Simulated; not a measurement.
# C2H6BFS: molecular dynamics, part 2 of 2

Aim: follow the molecule's vibrations and see whether its bonds hold. The start is relaxed first. Runs: 150 steps of 0.25 fs under a Nosé-Hoover thermostat, set from 700 K to 10 K by a schedule; 40 steps of 2 fs under a Langevin thermostat at 400 K. SMILES of the start: FCCBS.

RKS PBE-D4/6-31G. Earlier steps stand in the parts before.

## Step 9: What the atoms did

The trajectory, every 2 steps (energies from step 0):

```csv
time (fs),T (K),potential energy change (meV/atom)
0.0,364,0.0
4.0,186,23.5
8.0,175,34.7
12.0,313,20.9
16.0,282,28.8
20.0,326,34.3
24.0,401,30.7
28.0,302,46.1
32.0,299,43.4
36.0,532,23.1
40.0,385,42.2
44.0,298,47.8
48.0,343,40.3
52.0,335,41.9
56.0,382,36.4
60.0,382,34.6
64.0,318,43.1
68.0,423,34.9
72.0,530,26.6
76.0,453,48.4
80.0,526,41.8
```

time (fs), T (K) and a bar:
```
      0.0        364 #################
      4.0        186 ###
      6.0        155 
     10.0        299 ############
     14.0        279 ##########
     18.0        291 ###########
     20.0        326 ##############
     24.0        401 ####################
     28.0        302 ############
     32.0        299 ############
     34.0        407 ####################
     38.0        484 ###########################
     42.0        283 ##########
     46.0        300 ############
     48.0        343 ###############
     52.0        335 ###############
     56.0        382 ##################
     60.0        382 ##################
     62.0        371 #################
     66.0        336 ###############
     70.0        509 #############################
     74.0        451 ########################
     76.0        453 ########################
     80.0        526 ##############################
```

## Step 10: Snapshots as a file

Positions (Å) and forces (eV/Å):

```xyz
11
time_fs=10.0 T=299 dE=0.2765
F    -0.807    1.869   -0.063   -0.826    0.878   -1.368
C    -0.221    1.116    0.967   -0.172   -0.872    0.731
C    -0.063   -0.371    0.474   -0.255    1.033    0.820
B     0.702   -0.350   -0.934    0.255    0.325    1.760
S     0.259   -1.373   -2.298   -0.084   -0.788   -1.480
H     0.760    1.555    1.135    0.685   -0.006    0.209
H    -0.837    1.328    1.887    0.264   -0.749   -0.412
H    -1.043   -0.903    0.428    0.159    0.347   -0.078
H     0.463   -0.843    1.336    0.368   -0.296   -0.509
H     1.697    0.315   -1.145   -0.361   -0.062    0.083
H    -0.819   -2.147   -1.877   -0.034    0.189    0.245
11
time_fs=20.0 T=326 dE=0.3776
F    -0.818    1.905   -0.155    0.088   -0.589    0.379
C    -0.193    1.118    0.930   -1.592   -0.054    1.237
C    -0.083   -0.319    0.550    1.710   -0.485   -3.040
B     0.680   -0.308   -0.884   -0.751   -0.182    0.242
S     0.236   -1.391   -2.283    0.431    0.117   -0.309
H     0.777    1.579    1.076    0.363    0.261    0.563
H    -0.894    1.097    1.823    0.697    1.107   -0.525
H    -1.050   -0.794    0.374   -0.265   -0.323    0.648
H     0.648   -0.926    1.132   -0.615    0.221    0.550
H     1.573    0.440   -1.136    0.229    0.055    0.032
H    -0.798   -2.127   -1.754   -0.294   -0.127    0.223
11
time_fs=30.0 T=265 dE=0.5803
F    -0.821    1.935   -0.216    0.971   -0.420    0.485
C    -0.188    1.166    0.901   -2.861    0.161    0.800
C    -0.075   -0.294    0.461   -0.693   -0.288    3.953
B     0.595   -0.300   -0.851    1.378   -0.117   -2.852
S     0.222   -1.407   -2.297   -0.392    0.297    0.830
H     0.735    1.557    1.249    1.589    0.879   -0.484
H    -0.889    1.415    1.760    0.287   -0.826   -0.616
H    -0.990   -0.848    0.661   -1.001   -0.037   -0.738
H     0.531   -0.868    1.252    0.277    0.778   -0.777
H     1.472    0.506   -1.014    0.173   -0.259   -0.233
H    -0.945   -1.909   -1.688    0.272   -0.167   -0.368
11
time_fs=40.0 T=385 dE=0.4644
F    -0.800    1.953   -0.245   -0.537    0.071   -0.170
C    -0.232    1.236    0.881   -1.147   -1.046    0.103
C    -0.122   -0.266    0.509    1.283    1.153   -1.351
B     0.600   -0.281   -1.006    0.891    1.458    2.777
S     0.208   -1.374   -2.328   -0.445   -0.474   -1.233
H     0.743    1.652    0.968    1.302    0.509    0.602
H    -0.862    1.406    1.796    0.329    0.098   -0.587
H    -1.132   -0.724    0.483    0.444   -0.350    0.484
H     0.667   -0.679    1.236   -1.237   -0.204   -0.693
H     1.607    0.456   -1.138   -0.767   -0.803   -0.005
H    -1.079   -1.677   -1.920   -0.116   -0.412    0.071
11
time_fs=50.0 T=350 dE=0.4308
F    -0.823    1.958   -0.284    0.054   -0.063    0.122
C    -0.229    1.242    0.849   -1.268    0.892    1.409
C    -0.138   -0.176    0.480    1.070   -2.070   -1.494
B     0.656   -0.234   -0.984   -0.588   -1.192    0.135
S     0.196   -1.369   -2.381   -0.631    0.282    0.333
H     0.758    1.638    0.999    0.838    0.666    0.219
H    -0.872    1.452    1.767    0.506   -0.085   -0.878
H    -1.110   -0.711    0.514   -0.057    0.304   -0.518
H     0.474   -0.838    1.172   -0.019    0.895   -0.234
H     1.728    0.183   -1.376   -0.173    0.478    0.899
H    -1.121   -1.713   -2.035    0.268   -0.108    0.008
11
time_fs=60.0 T=382 dE=0.3802
F    -0.861    1.962   -0.327    0.955   -0.211    0.744
C    -0.239    1.247    0.869   -2.784    0.286   -0.942
C    -0.092   -0.187    0.383   -1.014   -0.231    1.380
B     0.725   -0.287   -0.912   -0.624   -1.092   -1.644
S     0.194   -1.340   -2.419    0.932    0.748    0.500
H     0.709    1.650    1.127    1.183    0.973    0.115
H    -1.022    1.493    1.657    0.948   -0.766   -0.423
H    -1.118   -0.615    0.230    0.586   -0.063    0.439
H     0.482   -0.739    1.188   -0.534   -0.053   -0.440
H     1.783    0.201   -1.073    0.497    0.253   -0.180
H    -1.054   -1.875   -2.157   -0.144    0.155    0.452
11
time_fs=70.0 T=509 dE=0.3191
F    -0.834    1.960   -0.343   -0.631    0.669   -0.490
C    -0.272    1.304    0.795   -1.404   -1.789    0.265
C    -0.132   -0.179    0.360    1.548   -0.345   -0.076
B     0.784   -0.394   -0.961   -0.926    0.713    1.303
S     0.245   -1.296   -2.439    0.220   -0.366   -0.230
H     0.632    1.854    1.009    0.670   -0.018    0.608
H    -1.038    1.244    1.645    0.905    0.860   -0.654
H    -1.147   -0.553    0.188   -0.268   -0.260    0.219
H     0.361   -0.759    1.207   -0.510    0.306   -0.536
H     1.833    0.181   -0.944    0.209   -0.150   -0.498
H    -0.933   -1.939   -2.022    0.187    0.380    0.089
11
time_fs=80.0 T=526 dE=0.4598
F    -0.838    2.029   -0.376   -0.314    0.820   -1.518
C    -0.288    1.301    0.670    0.038   -0.633    2.909
C    -0.184   -0.203    0.304   -0.192    0.209    1.455
B     0.800   -0.460   -0.909    0.020    0.160   -0.321
S     0.307   -1.268   -2.462   -0.671   -0.627    0.326
H     0.667    1.700    1.014    0.776    0.339   -0.564
H    -0.937    1.532    1.588    0.198   -0.829   -0.832
H    -1.244   -0.485    0.239   -0.202   -0.515   -0.972
H     0.088   -0.788    1.242    0.428    0.602   -0.633
H     1.946   -0.110   -1.074   -0.175    0.306    0.661
H    -0.899   -1.786   -1.944    0.092    0.169   -0.511
```

Reading of run 2. Against a set 400 K the second half averages 387 K, going from 385 to 526 K over that half. A step of 2 fs is long for atoms as light as 1 u, and this run prints no conserved energy by which to check it. No bond forms or breaks.

## Step 11: Results

The summary covers parts 1 to 2.

| quantity | value |
| --- | --- |
| relaxation of the start | 18 moves, 1.415 eV lower |
| run 1: length | 150 steps of 0.25 fs |
| run 1: temperature, first and last step | 700 and 301 K |
| run 1: temperature, second half | mean 370 K, from 246 to 512 K |
| run 1: potential energy, second half | +35 meV/atom from this run's first step |
| run 1: largest change of the conserved energy | 0.13 meV/atom |
| run 1: bonds formed or broken | 0 |
| run 2: length | 40 steps of 2 fs |
| run 2: temperature, first and last step | 364 and 526 K |
| run 2: temperature, second half | mean 387 K, from 283 to 530 K |
| run 2: potential energy, second half | +40 meV/atom from this run's first step |
| run 2: bonds formed or broken | 0 |

What this shows: Mean temperatures of the second halves: 370 K, 387 K. No bond formed or broke in any run. 80 fs on 11 atoms is far too short and small for converged averages. The nuclei move classically, without zero-point motion, which matters most for hydrogen. The basis is very small, so the numbers are rough.

Wall time of the runs with 11 atoms in the input: PBE-D4/6-31G relaxation, 70 s; PBE-D4/6-31G dynamics (2 runs), 1.9 to 6.9 min each. They ran on one thread of Arm Neoverse V1. Launch command: `dft run input.yaml --threads 1 --pin off --max-ram 2048MiB --backend cpu --events-out ev --progress --plain --runs-dir out`. Each time covers all that its run computed. The hosts were shared with other jobs. The program was a development build.
